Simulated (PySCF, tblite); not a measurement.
**C4H7GeN3O: geometry, infrared bands and NMR shifts**

Wanted: the infrared bands and NMR shifts of C4H7GeN3O (`C=[N][Ge@H]([C]#N)[N](C)C=O`), by calculation.

Computed with tblite 0.8.0 and PySCF 2.14.0, with density-fitted response routines of our own, on a single molecule in the gas phase. Atoms are numbered from 0 throughout.

**1. The starting structure**

16 atoms, charge 0, multiplicity 1; geometry from: force field or distance geometry start.

Bonds of the start (Å): C0–N1 1.29, N1–Ge2 1.84, Ge2–C3 1.88, C3–N4 1.16, Ge2–N5 1.88, N5–C6 1.45, N5–C7 1.42, C7–O8 1.25, C0–H9 1.09, C0–H10 1.07, Ge2–H11 1.56, C6–H12 1.11, C6–H13 1.10, C6–H14 1.10, C7–H15 1.09.

**2. Relaxing the molecule with GFN2-xTB**

The job: settings as JSON, then the geometry in Å.

```
{"job": {"kind": "relax", "xc": "GFN2-xTB", "basis": "xTB"}, "charge": 0, "multiplicity": 1}
C      2.947900    -0.154700     0.211200
N      1.800700    -0.692700    -0.050100
Ge     0.419000     0.469100    -0.393700
C      0.678500     2.187900     0.324900
N      0.864800     3.237400     0.794300
N     -1.185600    -0.311300     0.188100
C     -1.186600    -1.621600     0.805000
C     -2.366600     0.460900    -0.000400
O     -2.355000     1.590300    -0.539400
H      3.768900    -0.838800     0.429200
H      3.101000     0.907700     0.222600
H      0.274200     0.625200    -1.942800
H     -0.362000    -1.654900     1.547800
H     -2.123000    -1.867700     1.324200
H     -0.989600    -2.327600    -0.014200
H     -3.294300    -0.000200     0.349400
```

Run with:

```bash
$ OMP_NUM_THREADS=1 python probes_run.py task.json out
```

One launch serves the whole session: the jobs run in the order shown.

**Question.** This job is followed by: GFN2-xTB harmonic vibrations, gas phase; GIAO PBE0/pcSseg-1 NMR shielding, non-relativistic, gas phase. What will the session give for the following? strongest single infrared mode (GFN2-xTB); zero-point energy (GFN2-xTB); 13C shifts against TMS (PBE0/pcSseg-1); 1H shifts against TMS (PBE0/pcSseg-1, means over atoms taken as alike); 15N shifts against NH3 (PBE0/pcSseg-1); 73Ge shifts against GeMe4 (PBE0/pcSseg-1); 17O shifts against H2O (PBE0/pcSseg-1); surface potential, least and greatest.

As calculated:

| quantity | value |
| --- | --- |
| strongest single infrared mode (GFN2-xTB) | 1677 cm⁻¹, 547 km/mol |
| zero-point energy (GFN2-xTB) | 66.3 kcal/mol |
| 13C shifts against TMS (PBE0/pcSseg-1) | 177.7, 173.9, 118.9, 30.9 ppm |
| 1H shifts against TMS (PBE0/pcSseg-1, means over atoms taken as alike) | 9.13, 8.92, 8.25, 5.99, 2.97 ppm |
| 15N shifts against NH3 (PBE0/pcSseg-1) | 422.8, 354.9, 137.3 ppm |
| 73Ge shifts against GeMe4 (PBE0/pcSseg-1) | -121 ppm |
| 17O shifts against H2O (PBE0/pcSseg-1) | 420.8 ppm |
| surface potential, least and greatest | -1.81 V and 1.43 V |

What this shows: The optimisation took 90 steps and gained 0.651 eV; among the close pairs (by a distance rule), N5–C7 changed most, from 1.424 to 1.327 Å. The lowest mode is imaginary (85i cm⁻¹), so the xTB geometry is not a minimum. The strongest single mode, at 1677 cm⁻¹, moves mainly C7 and O8. GFN2-xTB is a fitted tight-binding method: band positions and strengths are rough. Its intensities can rank the bands wrongly. At PBE0/pcSseg-1: The widest tensor belongs to N1: span 809 ppm, with a paramagnetic part of -488 ppm. At PBE0/pcSseg-1, counted by nearest atom on the grid, the HOMO lies on N1 57 %; H9, H10 about 9 % each, the LUMO on C0 35 %; N1 30 %. Spin-orbit coupling is left out, which matters for shieldings and couplings at and beside the heavy atoms.

Wall times with 16 atoms in the input: PBE0/pcSseg-1 NMR shielding in PySCF, 89 s, on one thread of Arm Neoverse N1. The hosts were shared with other jobs, which can slow a run.
